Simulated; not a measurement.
# SbRh2: a trial structure relaxed

Aim: relax SbRh2 from this start, AlB2 type (P6/mmm, No. 191), and see where it ends.

Program: an electronic-structure code. Level of theory: DFT PBE, scalar-relativistic, plane waves, PAW. These are calculated values, not measurements.

## 1. The starting structure

Symmetry: P6/mmm, No. 191, hexagonal system. The conventional cell has a = 3.669 Å, b = 3.669 Å, c = 3.962 Å, α = 90.00°, β = 90.00°, γ = 120.00°. Sb (site symmetry 6/mmm) has 12 Rh at 2.90 Å as nearest neighbours. Around Rh (site symmetry -6m2) lie 3 Rh at 2.12 Å.

Structure file:

```cif
data_structure
_symmetry_space_group_name_H-M 'P6/mmm'
_symmetry_Int_Tables_number 191
_cell_length_a 3.6693
_cell_length_b 3.6693
_cell_length_c 3.9619
_cell_angle_alpha 90.000
_cell_angle_beta 90.000
_cell_angle_gamma 120.000
_cell_volume 46.20
loop_
_atom_site_label
_atom_site_type_symbol
_atom_site_symmetry_multiplicity
_atom_site_Wyckoff_symbol
_atom_site_fract_x
_atom_site_fract_y
_atom_site_fract_z
_atom_site_occupancy
Sb1 Sb 1 a 0.00000 0.00000 0.00000 1
Rh1 Rh 2 d 0.33333 0.66667 0.50000 1
```

## 2. A first look at the start

File input.yaml:

```yaml
crystal:
  lattice:
    - [3.6693159845, 0.0, 0.0]
    - [-1.8346579923, 3.1777208571, 0.0]
    - [0.0, 0.0, 3.9618860298]
  atoms:
    - { symbol: Sb, position: [0.0, 0.0, 0.0] }
    - { symbol: Rh, position: [0.3333333333, 0.6666666667, 0.5] }
    - { symbol: Rh, position: [0.6666666667, 0.3333333333, 0.5] }
basis:
  ecutwfc: 420
kpoints:
  mp_grid: { grid: [6, 6, 4] }
hamiltonian:
  xc: pbe
scf:
  occupations: { method: gaussian, width: 0.1 }
  lower_state_search: "off"
output:
  forces: true
  stress: true
  eigenvalues: true
```

Command:

```bash
$ dft run input.yaml --threads 1 --pin off --max-ram 2560MiB --backend cpu --events-out ev --progress --plain --runs-dir out
```

The log of the run, cut to the lines that bear on the results:

```text
[...]
SCF converged after 7 iterations
Free energy (F): -19285.445771 eV
[...]
E sigma→0 (E₀):  -19285.438387 eV
Entropy (-TS):   -0.014769 eV (-4.923 meV/atom)
Fermi energy:    21.082379 eV
[...]
--- Forces (eV/Å), atoms counted from 1 ---
  atom   1  Sb     0.00000000    -0.00000000     0.00000000
  atom   2  Rh    -0.00000000     0.00000000     0.00000000
  atom   3  Rh     0.00000000    -0.00000000     0.00000000
[...]
--- Stress (GPa, compression-positive) ---
      108.294056       0.000000       0.000000
        0.000000     108.294056       0.000000
        0.000000       0.000000      16.896673
  P = ⅓ Tr σ = 77.8283 GPa (778.283 kbar)
--- Band table (eV; the first three rows and the last of 21) ---
[...]
```

Run time: 0.95 s. Hardware: 1 thread of Intel Xeon 6975P-C (Granite Rapids), shared host; peak memory 0.35 GiB.

From the probe: pressure 77.8 GPa, largest force 0.00 eV/Å, gap on this mesh none (metal). Stress or forces are large, so a loose relaxation on a coarse mesh comes first.

## 3. Coarse relaxation

input.yaml: that of step 2 with these lines changed.

```diff
@@ -22 +22,6 @@
   eigenvalues: true
+relax:
+  adjacent_minimum: "off"
+  f_tol: 0.04
+  max_steps: 70
+  cell: { stress_tol: 0.4 }
```

Command:

```bash
$ dft run input.yaml --threads 1 --pin off --max-ram 2560MiB --backend cpu --events-out ev --progress --plain --runs-dir out
```

The log of the run:

```text
Warning: RAYON_NUM_THREADS=1 ignored (pool sized by the plan → 1); use --threads N
Engine: dft, x86_64-unknown-linux-gnu
Pseudopotentials: kind: paw
Pseudopotential: Sb, paw, valence charge 15, recommended cutoff 420 eV (normal), Sb.paw
Pseudopotential: Rh, paw, valence charge 17, recommended cutoff 420 eV (normal), Rh.paw
Functional definition: PBE
  parameter kappa = 0.804
  parameter beta = 0.06672455060314922
  exchange = pbe_x(kappa = kappa, mu = beta*pi^2/3)
  correlation = pbe_c(beta = beta)
Crystal: 3 atoms, lattice volume = 46.196 Å³
Basis set: ecut = 420 eV, 901 PW (Γ), exchange–correlation on 50×50×54 points (8 copies of the dense FFT grid, shifted against one another)
Bands: 30, of which v1, the nominal top of the filled ones, is band 25 counted from 1 (24 counted from 0)
Symmetry: 24 space group operations
Space group: P6/mmm (ITA 191), of the structure as read, at distance tolerance 3.6e-5 Å
k-points: 21 of 144
Non-local potential: Sb, projectors of the file, l = 0: 2, l = 1: 2, l = 2: 2, l = 3: 2
Non-local potential: Rh, projectors of the file, l = 0: 3, l = 1: 2, l = 2: 2, l = 3: 1
PAW form: soft (Blöchl's): semilocal exchange-correlation on the pseudo side does not see the compensation charge
PAW one-centre angular grid: Sb, 590 points (default); XC on 64 Gauss nodes
PAW one-centre angular grid: Rh, 590 points (default); XC on 64 Gauss nodes
Initial density: superposition of atomic densities (neutral atoms: chi_scale 0, normalization atom), corrected by the library's trained network
Initial wavefunctions: pseudopotential atomic-orbital guess
Functional: x = pbe(κ = 0.804, μ = 0.2195149727645171), c = pbe(β = 0.06672455060314922)
SCF iter   1: F=—  HF=-19285.474637 eV  |F-HF|=—  |Δ(HF+E_count)|=         —  Δρ=2.27e-2  dr2=6.43e-2  ethr=1.77e-3  ⟨swp⟩=6.0  Hψ=2542  notcnv=0
preconditioner: auto → Kerker (q_TF=auto, 2.755 Å⁻¹)  [metal: Δε(μ)=0.011 eV  Ē_g=16.078 eV  σ=0.100 eV  W_gap=0.06  n_scr=20 (ndim 8)  ℏωp=31.4 eV  f_vac=0.000  D(μ)=2.84/eV (n_scr^D=22)]
SCF iter   2: F=—  HF=-19285.454579 eV  |F-HF|=—  |Δ(HF+E_count)|=   2.01e-2  Δρ=1.13e-2  dr2=1.92e-2  ethr=1.31e-4  ⟨swp⟩=1.1  Hψ=800  notcnv=0  defer=2
SCF iter   3: F=—  HF=-19285.445894 eV  |F-HF|=—  |Δ(HF+E_count)|=   8.69e-3  Δρ=1.38e-3  dr2=5.64e-4  ethr=3.91e-5  ⟨swp⟩=2.9  Hψ=1162  notcnv=0  defer=2
SCF iter   4: F=—  HF=-19285.445801 eV  |F-HF|=—  |Δ(HF+E_count)|=   9.35e-5  Δρ=3.16e-4  dr2=5.94e-5  ethr=1.15e-6  ⟨swp⟩=2.2  Hψ=793  notcnv=0  defer=2
SCF iter   5: F=—  HF=-19285.445773 eV  |F-HF|=—  |Δ(HF+E_count)|=   2.78e-5  Δρ=1.06e-4  dr2=6.96e-6  ethr=1.21e-7  ⟨swp⟩=2.4  Hψ=940  notcnv=0  defer=2
SCF iter   6: F=—  HF=-19285.445771 eV  |F-HF|=—  |Δ(HF+E_count)|=   1.63e-6  Δρ=3.27e-5  dr2=5.46e-7  ethr=1.42e-8  ⟨swp⟩=2.0  Hψ=906  notcnv=0  defer=2
SCF iter   7: F=-19285.445771 eV  HF=-19285.445771 eV  |F-HF|=5.91e-9  |Δ(HF+E_count)|=   9.92e-8  Δρ=9.08e-6  dr2=3.28e-8  ethr=2.04e-10  ⟨swp⟩=7.5  Hψ=2471  notcnv=0
SCF 1 converged in 7 iterations: F = -19285.445771 eV  dr2 = 3.28e-8
relax step   1: F+E_penalty+E_count = -19285.44577106 eV  Δ(F+E_penalty+E_count) = +0.000e0 eV  max|allowed force component| = 9.560e-17 eV/Å  Δτ_max = 0.0000 Å  P = +77.828 GPa  Ω = 46.196 Å³  (7 SCF iters, dr2 threshold 1.00e-7 eV, accepted)
Crystal: 3 atoms, lattice volume = 51.215 Å³
Basis set: ecut = 420 eV, 1021 PW (Γ), exchange–correlation on 50×50×54 points (8 copies of the dense FFT grid, shifted against one another)
Initial density: handed on by an earlier stage of this run
Initial wavefunctions: those handed on with the density
iter 1 solved again at ethr=2.26e-5 eV; its pass at ethr=3.10e-3 eV (dr2=1.11e-2 eV) is discarded
SCF iter   1: F=—  HF=-19287.717045 eV  |F-HF|=—  |Δ(HF+E_count)|=         —  Δρ=5.82e-3  dr2=1.10e-2  ethr=2.26e-5  ⟨swp⟩=1.0  Hψ=3546  notcnv=0
preconditioner: auto → Kerker (q_TF=auto, 2.708 Å⁻¹)  [metal: Δε(μ)=0.021 eV  Ē_g=15.319 eV  σ=0.100 eV  W_gap=0.12  n_scr=20 (ndim 8)  ℏωp=29.8 eV  f_vac=0.000  D(μ)=3.68/eV (n_scr^D=28)]
SCF iter   2: F=—  HF=-19287.717603 eV  |F-HF|=—  |Δ(HF+E_count)|=   5.59e-4  Δρ=3.28e-3  dr2=4.72e-3  ethr=2.24e-5  ⟨swp⟩=1.0  Hψ=630  notcnv=0
SCF iter   3: F=—  HF=-19287.717218 eV  |F-HF|=—  |Δ(HF+E_count)|=   3.85e-4  Δρ=5.63e-4  dr2=2.86e-4  ethr=9.62e-6  ⟨swp⟩=2.1  Hψ=841  notcnv=0
SCF iter   4: F=—  HF=-19287.717171 eV  |F-HF|=—  |Δ(HF+E_count)|=   4.74e-5  Δρ=1.55e-4  dr2=1.43e-5  ethr=5.83e-7  ⟨swp⟩=2.2  Hψ=860  notcnv=0
SCF iter   5: F=—  HF=-19287.717166 eV  |F-HF|=—  |Δ(HF+E_count)|=   4.84e-6  Δρ=5.45e-5  dr2=1.67e-6  ethr=2.91e-8  ⟨swp⟩=2.0  Hψ=901  notcnv=0
SCF iter   6: F=—  HF=-19287.717166 eV  |F-HF|=—  |Δ(HF+E_count)|=   2.59e-7  Δρ=1.88e-5  dr2=3.90e-7  ethr=6.12e-10  ⟨swp⟩=6.5  Hψ=2570  notcnv=0
SCF iter   7: F=-19287.717166 eV  HF=-19287.717166 eV  |F-HF|=8.19e-9  |Δ(HF+E_count)|=   5.79e-8  Δρ=8.14e-6  dr2=2.17e-8  ethr=6.12e-10  ⟨swp⟩=4.0  Hψ=1956  notcnv=0
SCF 2 converged in 7 iterations: F = -19287.717166 eV  dr2 = 2.17e-8
relax step   2: F+E_penalty+E_count = -19287.71716581 eV  Δ(F+E_penalty+E_count) = -2.271e0 eV  max|allowed force component| = 1.203e-16 eV/Å  Δτ_max = 0.0000 Å  P = +35.283 GPa  Ω = 51.215 Å³  energy of the carried Pulay correction = -4.117e-3 eV  (7 SCF iters, dr2 threshold 3.00e-7 eV, accepted)
Crystal: 3 atoms, lattice volume = 54.321 Å³
Basis set: ecut = 420 eV, 1057 PW (Γ), exchange–correlation on 50×50×54 points (8 copies of the dense FFT grid, shifted against one another)
iter 1 solved again at ethr=3.93e-5 eV; its pass at ethr=3.10e-3 eV (dr2=1.93e-2 eV) is discarded
SCF iter   1: F=—  HF=-19288.811585 eV  |F-HF|=—  |Δ(HF+E_count)|=         —  Δρ=7.53e-3  dr2=2.04e-2  ethr=3.93e-5  ⟨swp⟩=1.0  Hψ=3506  notcnv=0
preconditioner: auto → Kerker (q_TF=auto, 2.682 Å⁻¹)  [metal: Δε(μ)=0.014 eV  Ē_g=7.117 eV  σ=0.100 eV  W_gap=0.08  n_scr=20 (ndim 8)  ℏωp=24.2 eV  f_vac=0.000  D(μ)=6.48/eV (n_scr^D=82)]
SCF iter   2: F=—  HF=-19288.810478 eV  |F-HF|=—  |Δ(HF+E_count)|=   1.11e-3  Δρ=3.78e-3  dr2=7.08e-3  ethr=3.93e-5  ⟨swp⟩=1.0  Hψ=630  notcnv=0
SCF iter   3: F=—  HF=-19288.809506 eV  |F-HF|=—  |Δ(HF+E_count)|=   9.72e-4  Δρ=7.29e-4  dr2=4.77e-4  ethr=1.44e-5  ⟨swp⟩=1.5  Hψ=678  notcnv=0
SCF iter   4: F=—  HF=-19288.809408 eV  |F-HF|=—  |Δ(HF+E_count)|=   9.86e-5  Δρ=1.96e-4  dr2=3.05e-5  ethr=9.73e-7  ⟨swp⟩=2.0  Hψ=853  notcnv=0
SCF iter   5: F=—  HF=-19288.809353 eV  |F-HF|=—  |Δ(HF+E_count)|=   5.51e-5  Δρ=9.20e-5  dr2=6.55e-6  ethr=6.23e-8  ⟨swp⟩=2.5  Hψ=930  notcnv=0
SCF iter   6: F=—  HF=-19288.809352 eV  |F-HF|=—  |Δ(HF+E_count)|=   6.22e-7  Δρ=4.13e-5  dr2=3.91e-7  ethr=1.34e-8  ⟨swp⟩=2.0  Hψ=843  notcnv=0
SCF iter   7: F=-19288.809352 eV  HF=-19288.809352 eV  |F-HF|=1.46e-8  |Δ(HF+E_count)|=   2.81e-8  Δρ=1.17e-5  dr2=3.13e-8  ethr=6.12e-10  ⟨swp⟩=5.0  Hψ=2230  notcnv=0
SCF 3 converged in 7 iterations: F = -19288.809352 eV  dr2 = 3.13e-8
relax step   3: F+E_penalty+E_count = -19288.80935193 eV  Δ(F+E_penalty+E_count) = -1.092e0 eV  max|allowed force component| = 7.093e-17 eV/Å  Δτ_max = 0.0000 Å  P = +13.078 GPa  Ω = 54.321 Å³  energy of the carried Pulay correction = -6.770e-3 eV  (7 SCF iters, dr2 threshold 3.00e-7 eV, accepted)
[... from here on, the SCF cycles and remarks between the steps are left out ...]
relax step   4: F+E_penalty+E_count = -19289.24342316 eV  Δ(F+E_penalty+E_count) = -4.341e-1 eV  max|allowed force component| = 2.313e-17 eV/Å  Δτ_max = 0.0000 Å  P = +3.232 GPa  Ω = 55.041 Å³  energy of the carried Pulay correction = -7.713e-3 eV  (7 SCF iters, dr2 threshold 3.00e-7 eV, accepted)
relax step   5: F+E_penalty+E_count = -19289.45372572 eV  Δ(F+E_penalty+E_count) = -2.103e-1 eV  max|allowed force component| = 7.710e-18 eV/Å  Δτ_max = 0.0000 Å  P = -0.067 GPa  Ω = 54.195 Å³  energy of the carried Pulay correction = -7.480e-3 eV  (6 SCF iters, dr2 threshold 3.00e-7 eV, accepted)
relax step   6: F+E_penalty+E_count = -19289.57211516 eV  Δ(F+E_penalty+E_count) = -1.184e-1 eV  max|allowed force component| = 6.515e-17 eV/Å  Δτ_max = 0.0000 Å  P = +0.033 GPa  Ω = 52.573 Å³  energy of the carried Pulay correction = -6.635e-3 eV  (6 SCF iters, dr2 threshold 3.00e-7 eV, accepted)
relax step   7: F+E_penalty+E_count = -19289.62331757 eV  Δ(F+E_penalty+E_count) = -5.120e-2 eV  max|allowed force component| = 8.018e-17 eV/Å  Δτ_max = 0.0000 Å  P = +0.229 GPa  Ω = 50.887 Å³  energy of the carried Pulay correction = -5.682e-3 eV  (6 SCF iters, dr2 threshold 3.00e-7 eV, accepted)
relax step   8: F+E_penalty+E_count = -19289.62075590 eV  Δ(F+E_penalty+E_count) = +2.562e-3 eV  max|allowed force component| = 7.401e-17 eV/Å  Δτ_max = 0.0000 Å  P = +0.428 GPa  Ω = 50.124 Å³  energy of the carried Pulay correction = -5.236e-3 eV  (6 SCF iters, dr2 threshold 3.00e-7 eV, rejected (line search))
relax step   9: F+E_penalty+E_count = -19289.62581478 eV  Δ(F+E_penalty+E_count) = -2.497e-3 eV  max|allowed force component| = 7.401e-17 eV/Å  Δτ_max = 0.0000 Å  P = -0.007 GPa  Ω = 50.685 Å³  energy of the carried Pulay correction = -5.578e-3 eV  (7 SCF iters, accepted)
relax step  10: F+E_penalty+E_count = -19289.74009744 eV  Δ(F+E_penalty+E_count) = -1.143e-1 eV  max|allowed force component| = 7.401e-17 eV/Å  Δτ_max = 0.0000 Å  P = +3.576 GPa  Ω = 50.685 Å³  stress off target by 5.38e0 GPa  SCF on the basis re-selected at this cell (its energy is not comparable with the rows above)  (6 SCF iters)
relax step  11: F+E_penalty+E_count = -19289.76133344 eV  Δ(F+E_penalty+E_count) = -2.124e-2 eV  max|allowed force component| = 5.243e-17 eV/Å  Δτ_max = 0.0000 Å  P = +1.230 GPa  Ω = 51.071 Å³  energy of the carried Pulay correction = -2.909e-4 eV  (6 SCF iters, dr2 threshold 3.00e-7 eV, accepted)
relax step  12: F+E_penalty+E_count = -19289.76313785 eV  Δ(F+E_penalty+E_count) = -1.804e-3 eV  max|allowed force component| = 4.318e-17 eV/Å  Δτ_max = 0.0000 Å  P = -0.111 GPa  Ω = 51.441 Å³  energy of the carried Pulay correction = -5.308e-4 eV  (6 SCF iters, dr2 threshold 3.00e-7 eV, accepted)
iter 1 solved again at ethr=6.40e-8 eV; its pass at ethr=3.10e-3 eV (dr2=3.14e-5 eV) is discarded
SCF iter   1: F=—  HF=-19289.763483 eV  |F-HF|=—  |Δ(HF+E_count)|=         —  Δρ=2.38e-4  dr2=8.61e-7  ethr=6.40e-8  ⟨swp⟩=3.5  Hψ=4049  notcnv=0
preconditioner: auto → Kerker (q_TF=auto, 2.706 Å⁻¹)  [metal: Δε(μ)=0.026 eV  Ē_g=7.067 eV  σ=0.100 eV  W_gap=0.14  n_scr=20 (ndim 8)  ℏωp=24.8 eV  f_vac=0.000  D(μ)=4.41/eV (n_scr^D=56)]
SCF iter   2: F=—  HF=-19289.763544 eV  |F-HF|=—  |Δ(HF+E_count)|=   6.03e-5  Δρ=1.21e-4  dr2=2.01e-7  ethr=1.76e-9  ⟨swp⟩=2.1  Hψ=917  notcnv=0
iter 3 did not close the SCF: its close was put off for the readings that it lacked (scf_convergence_deferred on its scf_iter line)
SCF iter   3: F=-19289.763565 eV  HF=-19289.763565 eV  |F-HF|=5.86e-8  |Δ(HF+E_count)|=   2.17e-5  Δρ=6.87e-6  dr2=1.61e-9  ethr=4.11e-10  ⟨swp⟩=2.2  Hψ=1115  notcnv=0
iter 4 did not close the SCF: its close was put off for the readings that it lacked (scf_convergence_deferred on its scf_iter line)
SCF iter   4: F=-19289.763565 eV  HF=-19289.763565 eV  |F-HF|=7.28e-11  |Δ(HF+E_count)|=   5.88e-8  Δρ=5.98e-7  dr2=6.44e-11  ethr=3.29e-12  ⟨swp⟩=2.5  Hψ=1124  notcnv=0
iter 5 did not close the SCF: its close was put off for the readings that it lacked (scf_convergence_deferred on its scf_iter line)
SCF iter   5: F=-19289.763565 eV  HF=-19289.763565 eV  |F-HF|=3.64e-12  |Δ(HF+E_count)|=  8.73e-11  Δρ=2.24e-7  dr2=1.15e-11  ethr=1.00e-12  ⟨swp⟩=1.0  Hψ=630  notcnv=0
iter 6 did not close the SCF: its close was put off for the readings that it lacked (scf_convergence_deferred on its scf_iter line)
SCF iter   6: F=-19289.763565 eV  HF=-19289.763565 eV  |F-HF|=0.00e0  |Δ(HF+E_count)|=  3.64e-12  Δρ=4.88e-8  dr2=1.03e-12  ethr=1.00e-12  ⟨swp⟩=1.0  Hψ=630  notcnv=0
SCF iter   7: F=-19289.763565 eV  HF=-19289.763565 eV  |F-HF|=7.28e-12  |Δ(HF+E_count)|=  7.28e-12  Δρ=1.95e-8  dr2=1.06e-13  ethr=1.00e-12  ⟨swp⟩=1.0  Hψ=1344  notcnv=0
SCF 13 converged in 7 iterations: F = -19289.763565 eV  dr2 = 1.06e-13
relax step  13: F+E_penalty+E_count = -19289.76356534 eV  Δ(F+E_penalty+E_count) = -4.275e-4 eV  max|allowed force component| = 7.864e-17 eV/Å  Δτ_max = 0.0000 Å  P = -0.130 GPa  Ω = 51.441 Å³  stress off target by 1.40e-1 GPa  SCF on the basis re-selected at this cell (its energy is not comparable with the rows above)  (7 SCF iters)
basis re-selected at this cell: Δ(F+E_penalty+E_count) = -4.275e-4 eV, ΔP = -0.019 GPa vs the last step (what re-selecting the basis moved, of the pressure what is left beyond the Pulay correction that the steps carried, after the strain that the cell walked since its last selection, with what the two solves' SCF thresholds leave and, on support functions, any second-order correction that the steps lacked; it is no measure of the basis error at this ecutwfc). This SCF's stress stands 1.40e-1 GPa from its target on what of the cell is left free (relax.cell.stress_tol is 4.00e-1 GPa) and its largest allowed force component is 7.86e-17 eV/Å (relax.f_tol is 4.00e-2 eV/Å): within both
SCF converged after 7 iterations
Free energy (F): -19289.763565 eV
Harris-Foulkes:  -19289.763565 eV  (|F-HF|=7.28e-12)
Internal energy: -19289.741500 eV  (E = F + TS)
E sigma→0 (E₀):  -19289.752533 eV
Entropy (-TS):   -0.022065 eV (-7.355 meV/atom)
Fermi energy:    18.354458 eV
--- Per-component energies (eV) ---
  E_band       = -348.026292
  E_kinetic    = 1358.838229
  E_local      = -4843.517469  (includes V_loc(G=0)·N_el)
  E_nonlocal   = 1078.826593
  E_hartree    = 1877.991133
  E_xc         = -582.307610
  E_vxc        = -653.532805  (∫ρ·V_xc dr)
  E_paw        = -11754.152004  (= ΣΔE_a)
  E_vpaw       = -1044.624915  (= ΣTr[D̂ρ^β])
  E_aug_tail   = 0.001805  (compensation charges beyond the density's cutoff)
  E_ewald      = -6425.422177
  E_smearing   = -0.022065  (= −TS)
  E_closure    = 0.000000  (closes the sum)
  Σ components = -19289.763565   (vs F -19289.763565, Δ=0.00e0)
--- Forces (eV/Å), atoms counted from 1 ---
  atom   1  Sb    -0.00000000     0.00000000     0.00000000
  atom   2  Rh     0.00000000    -0.00000000     0.00000000
  atom   3  Rh    -0.00000000     0.00000000    -0.00000000
  max |Σ_I F_I| component: 2.78e-17 eV/Å
--- Stress (GPa, compression-positive) ---
       -0.124324      -0.000000       0.000000
        0.000000      -0.124324       0.000000
        0.000000       0.000000      -0.140280
  P = ⅓ Tr σ = -0.1296 GPa (-1.296 kbar)
--- Band table (eV; the first three rows and the last of 21) ---
  k-point 0: bands = ["-60.0590", "-59.9467", "-28.2707", "-28.2707", "-27.8285", "-27.8285", "-27.7111", "-27.6104", "-11.4536", "-11.2814", "-11.2814", "-11.2283", "-11.2283", "5.9282", "13.3404", "13.3404", "14.1902", "15.4684", "15.4684", "15.9254", "16.1568", "16.1568", "17.7225", "17.7225", "18.5187", "20.9186", "20.9186", "21.9364", "22.1385", "22.1385"]
  k-point 1: bands = ["-60.0555", "-59.9434", "-28.2650", "-28.2650", "-27.8246", "-27.8246", "-27.7664", "-27.6590", "-11.3541", "-11.3134", "-11.3134", "-11.2268", "-11.2268", "6.9853", "13.9214", "13.9601", "13.9601", "15.0311", "15.0311", "15.7902", "15.7902", "16.8844", "16.8844", "17.1690", "18.0907", "19.5640", "21.2891", "21.2891", "23.9430", "23.9430"]
  k-point 2: bands = ["-60.0519", "-59.9401", "-28.2593", "-28.2593", "-27.8213", "-27.8208", "-27.8208", "-27.7074", "-11.3452", "-11.3452", "-11.2537", "-11.2252", "-11.2252", "9.4463", "10.8816", "14.4459", "14.4459", "15.3739", "15.3739", "15.3952", "15.3952", "15.7859", "15.7859", "17.7518", "18.8622", "21.5620", "21.5620", "22.3915", "23.2144", "25.8984"]
  k-point 20: bands = ["-59.9962", "-59.9962", "-28.3125", "-28.0414", "-28.0414", "-27.7656", "-27.7643", "-27.7643", "-11.3456", "-11.3456", "-11.2524", "-11.2211", "-11.2211", "9.3701", "11.7576", "13.6257", "13.6257", "14.9173", "14.9173", "15.7993", "16.3742", "17.4384", "17.4384", "17.4496", "18.8437", "19.5794", "19.5794", "20.6219", "20.6219", "25.6593"]
--- Relaxed structure (11 steps of the walk, 10 accepted, 2 SCFs on fresh bases) ---
  F+E_penalty+E_count = -19289.76356534 eV   max|allowed force component| = 7.864e-17 eV/Å   (the final SCF, on the basis selected at the relaxed cell)
  cell:  # Å, volume = 51.4408 Å³
    - [4.414882210959076, 3.473310666086625e-11, 0.0]
    - [-2.2074411055096177, 3.8234001493892023, 0.0]
    - [0.0, 0.0, 3.04746410116183]
  atoms:
    - { symbol: Sb, position: [4.4736835175563084e-35, -1.3678724733855384e-35, 0.0] }
    - { symbol: Rh, position: [0.33333333333333337, 0.6666666666666666, 0.5] }
    - { symbol: Rh, position: [0.6666666666666665, 0.3333333333333333, 0.5] }
```

Wall time 12 s (1 thread of Intel Xeon 6975P-C (Granite Rapids), shared host); peak memory 0.39 GiB.

The steps of the relaxation:

| step | energy from step 1 (eV/cell) | largest force component (eV/Å) | pressure (GPa) | volume (Å³) |
| --- | --- | --- | --- | --- |
| 1 | 0.0000 | 0.0000 | 77.83 | 46.20 |
| 2 | -2.2714 | 0.0000 | 35.28 | 51.21 |
| 3 | -3.3636 | 0.0000 | 13.08 | 54.32 |
| 4 | -3.7977 | 0.0000 | 3.23 | 55.04 |
| 5 | -4.0080 | 0.0000 | -0.07 | 54.20 |
| 6 | -4.1263 | 0.0000 | 0.03 | 52.57 |
| 7 | -4.1775 | 0.0000 | 0.23 | 50.89 |
| 8 | -4.1750 | 0.0000 | 0.43 | 50.12 |
| 9 | -4.1800 | 0.0000 | -0.01 | 50.69 |
| 10 | -4.2943 | 0.0000 | 3.58 | 50.69 |
| 11 | -4.3156 | 0.0000 | 1.23 | 51.07 |
| 12 | -4.3174 | 0.0000 | -0.11 | 51.44 |
| 13 | -4.3178 | 0.0000 | -0.13 | 51.44 |

Step 1 is the start. Steps 10, 13 each repeat the geometry before them on a plane-wave basis chosen anew, so the energy can jump there without any move. Step 8 was tried and not accepted.

|  | before | after | change |
| --- | --- | --- | --- |
| a (Å) | 3.669 | 4.415 | +20.3 % |
| b (Å) | 3.669 | 4.415 | +20.3 % |
| c (Å) | 3.962 | 3.047 | -23.1 % |
| volume (Å³/atom) | 15.40 | 17.15 | +11.4 % |
| shortest distance (Å) | 2.118 | 2.549 | +20.3 % |
| space group (0.01 Å) | P6/mmm | P6/mmm | same |

Forces and stress were held to the start's 24 operations: a distortion of lower symmetry was not tested.

(Continued in part 2 of 3.)
